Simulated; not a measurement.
# BeI: structure types compared, part 3 of 3

Which of 2 starting structures gives the lowest energy for BeI? Each is relaxed alike.

DFT PBE, scalar-relativistic, plane waves, PAW. Earlier steps stand in the parts before.

## 10. Ranking

What follows sums up all 3 parts. Changes of volume or cell count from the first structure of part 1.

Formation energies count from the elements, computed with the same settings in runs not shown here.

| candidate | start | space group at the end | atoms | volume (Å³/atom) | energy above the lowest (meV/atom) | gap on the mesh (eV) | formation energy (eV/atom) |
| --- | --- | --- | --- | --- | --- | --- | --- |
| B | tenorite type (C2/c, No. 15) | P4_2/mmc | 4 | 23.68 | 0.0 | 0.00 | +0.660 |
| A | caesium chloride type (Pm-3m, No. 221) | Pm-3m | 2 | 22.05 | 314.3 | 0.00 | +0.975 |

In words: B (P4_2/mmc) is lowest, 314 meV/atom under A. The ranking holds among these candidates alone. Candidate B ended in another space group than at the start: C2/c to P4_2/mmc. The lowest formation energy here, +0.66 eV/atom, is positive, so the elements lie lower than the structures tried; another structure of the compound can lie lower. The runs treat I without spin-orbit coupling. The final runs have no spin polarisation, so no magnetic state was tried and one may lie lower.

Timing: 7 timed runs behind this (inputs of 2 to 4 atoms) took 1.1 s to 8.5 min of wall time each (median 13 s), on one thread of Intel Xeon Platinum 8375C (Ice Lake). Of these: PBE single point (2 runs), 1.1 to 5.6 s each; PBE cell relaxation (3 runs), 13 s to 8.5 min each. The times give a sense of scale, and aren't a controlled comparison. The hosts were shared, and the program was a development build.
